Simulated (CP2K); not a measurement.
# PM3 run of C2H5BO (SMILES BOC=C)

What is the energy change on altering one bond length of C2H5BO at PM3? 

The calculation is run with CP2K 2026.2.

4 further runs of the same task are left out: 3 that didn't finish, 1 set aside as unsound or not needed.

### Step 1. The system as given

The species is C2H5BO (9 atoms), meant as a singlet with charge 0. SMILES: `BOC=C`. The coordinates come from a PBE0-D4/def2-TZVP relaxation. This is one conformer, not always the lowest.

Bond lengths: B1–O2 1.350 Å, O2–C3 1.366 Å, C3–C4 1.321 Å, B1–H5 1.193 Å, B1–H6 1.201 Å, C3–H7 1.087 Å, C4–H8 1.081 Å, C4–H9 1.083 Å. Angles: B1–O2–C3 122.1°, O2–C3–C4 121.5°, O2–B1–H5 116.7°, O2–B1–H6 119.8°, O2–C3–H7 114.8°, C4–C3–H7 123.7°, C3–C4–H8 119.7°, C3–C4–H9 121.3°, H5–B1–H6 123.6°, H8–C4–H9 119.0°.

### Step 2. Energy and forces at PM3

run.inp reads:

```
&GLOBAL
  PROJECT_NAME run
  RUN_TYPE ENERGY_FORCE
  PRINT_LEVEL MEDIUM
&END
&FORCE_EVAL
  METHOD QS
  &DFT
    &QS
      METHOD PM3
      EPS_DEFAULT 1.0E-10
      &SE
        &COULOMB
          CUTOFF [angstrom] 50
          RC_RANGE [angstrom] 0
        &END
        &EXCHANGE
          CUTOFF [angstrom] 50
          RC_RANGE [angstrom] 0
        &END
      &END
    &END
    &POISSON
      PERIODIC NONE
      POISSON_SOLVER ANALYTIC
    &END
    &SCF
      SCF_GUESS ATOMIC
      EPS_SCF 1.0E-07
      MAX_SCF 40
      &OT
        MINIMIZER DIIS
        PRECONDITIONER FULL_ALL
      &END
      &OUTER_SCF
        EPS_SCF 1.0E-07
        MAX_SCF 8
      &END
    &END
    &PRINT
      &MOMENTS
        PERIODIC F
        REFERENCE COM
        MAX_MOMENT 1
      &END
      &MO_CUBES
        NLUMO 5
        NHOMO -1
        WRITE_CUBE F
      &END
      &HIRSHFELD OFF
      &END
    &END
  &END
  &SUBSYS
    &CELL
      ABC 9.3 13.2 10.4
      PERIODIC NONE
    &END
    &COORD
      B     -0.224500     1.789200    -0.267000
      O      0.096200     0.521900    -0.603800
      C      0.011700    -0.509900     0.286900
      C      0.329600    -1.745100    -0.055400
      H     -0.114900     2.614700    -1.121900
      H     -0.597500     2.033600     0.847700
      H     -0.332700    -0.228700     1.279200
      H      0.251800    -2.540000     0.672900
      H      0.668900    -1.981800    -1.055800
    &END
    &TOPOLOGY
      &CENTER_COORDINATES
      &END
    &END
  &END
  &PRINT
    &FORCES ON
    &END
  &END
&END
```

On the command line:

```sh
OMP_NUM_THREADS=1 cp2k.psmp run.inp > run.out
```

The program printed:

```text
CP2K| version string:                                       CP2K version 2026.2
[...]
 GLOBAL| Method name                                                        CP2K
[...]
 GLOBAL| Run type                                                   ENERGY_FORCE
[...]
                             - Atoms:                                          9
[...]
                             - Spherical basis functions:                     21
[...]
 Number of electrons:                                                         22
[...]
     1 OT DIIS     0.15E+00    0.0     0.38444502       -20.0498694965 -2.00E+01
[...]
     9 OT DIIS     0.15E+00    0.0     0.00000003       -24.4534405965 -1.05E-12
  *** SCF run converged in     9 steps ***
  Core-core repulsion energy [eV]:                           1282.16246520758750
  Core Hamiltonian energy [eV]:                             -1032.28971703151046
  Two-electron integral energy [eV]:                        -1830.56941372295910
  Electronic energy [eV]:                                   -1947.57442389299013
  Total energy [eV]:                                         -665.41195868540262
  Atomic reference energy [eV]:                               663.86347373186140
  Heat of formation [kcal/mol]:                               -35.70891416732353
[...]
 SE_DIPOLE| Moment [Debye]          0.29335054       0.05185634      -1.01872017
 SE_DIPOLE| Derivative [a.u.]       0.00000000       0.00000000       0.00000000
 *** WARNING in qs_scf_post_se.F:140 :: Printing of MO cube files not ***
 *** implemented for Semi-Empirical method.                           ***
 ENERGY| Total FORCE_EVAL ( QS ) energy [hartree]            -24.453440596519968
 FORCES| Atomic forces [hartree/bohr]
 FORCES|   Atom     x               y               z               |f|
 FORCES|      1 -3.81221768E-03 -5.97309811E-03  1.63839720E-02   1.78506426E-02
 FORCES|      2  8.68966553E-03 -4.21546167E-03 -2.68111889E-02   2.84977236E-02
 FORCES|      3 -8.88897794E-03  2.09100583E-02  1.76360913E-02   2.87624092E-02
 FORCES|      4  3.91566333E-03 -6.68755112E-03 -9.20307995E-03   1.20313108E-02
 FORCES|      5 -9.14623453E-05 -8.11821952E-04  7.87253140E-04   1.13454297E-03
 FORCES|      6  1.74437311E-04  5.39838601E-03 -3.77409446E-03   6.58914174E-03
 FORCES|      7 -2.30319002E-03  1.00227878E-03  7.13202230E-03   7.56141449E-03
 FORCES|      8  1.18259312E-03 -4.15323221E-03 -1.53103480E-03   4.58169530E-03
 FORCES|      9  1.13348870E-03 -5.46955807E-03 -6.19940662E-04   5.62007015E-03
 FORCES| Sum     7.97972799E-17 -9.57567359E-16 -6.24500451E-17
 FORCES| Total atomic force                                       9.62913735E-16
[...]
```

Run time: 1.2 s. Hardware: 1 thread of Intel Xeon 6975P-C (Granite Rapids), shared host; peak memory 0.18 GiB.

### Step 3. The distorted shape

molecule.inp reads:

```
&GLOBAL
 PROJECT molecule
 RUN_TYPE ENERGY_FORCE
 PRINT_LEVEL MEDIUM
&END GLOBAL

&FORCE_EVAL
 METHOD Quickstep
 &DFT
  &QS
   METHOD PM3
   EPS_DEFAULT 1.0E-10
   &SE
    &COULOMB
     CUTOFF [angstrom] 50
     RC_RANGE [angstrom] 0
    &END COULOMB
    &EXCHANGE
     CUTOFF [angstrom] 50
     RC_RANGE [angstrom] 0
    &END EXCHANGE
   &END SE
  &END QS
  &POISSON
   PERIODIC NONE
   POISSON_SOLVER ANALYTIC
  &END POISSON
  &SCF
   SCF_GUESS ATOMIC
   EPS_SCF 1.0E-07
   MAX_SCF 40
   &OT
    MINIMIZER DIIS
    PRECONDITIONER FULL_ALL
   &END OT
   &OUTER_SCF
    EPS_SCF 1.0E-07
    MAX_SCF 8
   &END OUTER_SCF
  &END SCF
  &PRINT
   &MOMENTS
    PERIODIC F
    REFERENCE COM
    MAX_MOMENT 1
   &END MOMENTS
   &MO_CUBES
    NLUMO 5
    NHOMO -1
    WRITE_CUBE F
   &END MO_CUBES
   &HIRSHFELD OFF
   &END HIRSHFELD
  &END PRINT
 &END DFT
 &SUBSYS
  &CELL
   ABC 9.5 13.9 10.3
   PERIODIC NONE
  &END CELL
  &COORD
   B     -0.416920     2.549580    -0.064920
   O      0.096200     0.521900    -0.603800
   C      0.011700    -0.509900     0.286900
   C      0.329600    -1.745100    -0.055400
   H     -0.307320     3.375080    -0.919820
   H     -0.789920     2.793980     1.049780
   H     -0.332700    -0.228700     1.279200
   H      0.251800    -2.540000     0.672900
   H      0.668900    -1.981800    -1.055800
  &END COORD
  &TOPOLOGY
   &CENTER_COORDINATES
   &END CENTER_COORDINATES
  &END TOPOLOGY
 &END SUBSYS
 &PRINT
  &FORCES ON
  &END FORCES
 &END PRINT
&END FORCE_EVAL
```

On the command line:

```sh
OMP_NUM_THREADS=1 cp2k.psmp molecule.inp > molecule.out
```

The program printed:

```text
CP2K| version string:                                       CP2K version 2026.2
[...]
 GLOBAL| Method name                                                        CP2K
[...]
 GLOBAL| Run type                                                   ENERGY_FORCE
[...]
                             - Atoms:                                          9
[...]
                             - Spherical basis functions:                     21
[...]
 Number of electrons:                                                         22
[...]
     1 OT DIIS     0.15E+00    0.0     0.36884576       -20.2771218066 -2.03E+01
[...]
    11 OT DIIS     0.15E+00    0.0     0.00000003       -24.3197840813 -1.22E-12
  *** SCF run converged in    11 steps ***
  Core-core repulsion energy [eV]:                           1184.92774839972435
  Core Hamiltonian energy [eV]:                             -1034.81662717971494
  Two-electron integral energy [eV]:                        -1623.77220233229446
  Electronic energy [eV]:                                   -1846.70272834586240
  Total energy [eV]:                                         -661.77497994613771
  Atomic reference energy [eV]:                               663.86347373186140
  Heat of formation [kcal/mol]:                                48.16181465815583
[...]
 SE_DIPOLE| Moment [Debye]          1.45219812      -5.39288306      -1.72533662
 SE_DIPOLE| Derivative [a.u.]       0.00000000       0.00000000       0.00000000
 *** WARNING in qs_scf_post_se.F:140 :: Printing of MO cube files not ***
 *** implemented for Semi-Empirical method.                           ***
 ENERGY| Total FORCE_EVAL ( QS ) energy [hartree]            -24.319784081348406
 FORCES| Atomic forces [hartree/bohr]
 FORCES|   Atom     x               y               z               |f|
 FORCES|      1  1.54841870E-02 -7.02078044E-02 -1.09474280E-02   7.27237377E-02
 FORCES|      2 -2.02918580E-02  5.15123482E-02  3.81494563E-02   6.72358724E-02
 FORCES|      3 -5.52058349E-03  6.19712120E-02 -1.78407398E-02   6.47240292E-02
 FORCES|      4  4.61700193E-03 -1.66979568E-02 -5.66503693E-03   1.82272080E-02
 FORCES|      5  1.67177278E-03 -9.78391237E-03  1.07541246E-04   9.92629491E-03
 FORCES|      6  3.64924303E-03 -8.79227315E-03 -7.14788787E-03   1.19043413E-02
 FORCES|      7 -1.75207090E-03  9.91318405E-04  5.28502548E-03   5.65543623E-03
 FORCES|      8  1.45154001E-03 -4.25324821E-03 -2.37802747E-03   5.08449638E-03
 FORCES|      9  6.90767646E-04 -4.73968362E-03  4.37097030E-04   4.80965847E-03
 FORCES| Sum    -7.28583860E-17  2.22044605E-16 -9.71445147E-17
 FORCES| Total atomic force                                       2.53079449E-16
[...]
```

It took 1.4 s on 1 thread of Intel Xeon 6975P-C (Granite Rapids), shared host; peak memory 0.18 GiB.

### Step 4. Results

Level: PM3.

| quantity | value |
| --- | --- |
| first shape: total energy | -24.45344 Eh |
| first shape: dipole moment | 1.06 D |
| first shape: heat of formation at this unrelaxed shape | -35.7 kcal/mol |
| first shape: largest force on an atom | 1.479 eV/Å |
| distorted shape: total energy | -24.31978 Eh |
| distorted shape: dipole moment | 5.85 D |
| distorted shape: heat of formation at this unrelaxed shape | 48.2 kcal/mol |
| distorted shape: largest force on an atom | 3.740 eV/Å |
| energy change with the B1–O2 bond stretched from 1.350 to 2.160 Å | 3.637 eV |

What this shows: With the B1–O2 bond stretched from 1.350 to 2.160 Å the energy rises by 3.64 eV (84 kcal/mol). The first shape isn't relaxed at this level, so the change isn't measured from a minimum. The largest force (first shape) is 1.48 eV/Å: the shape isn't a stationary point for this species at this level.
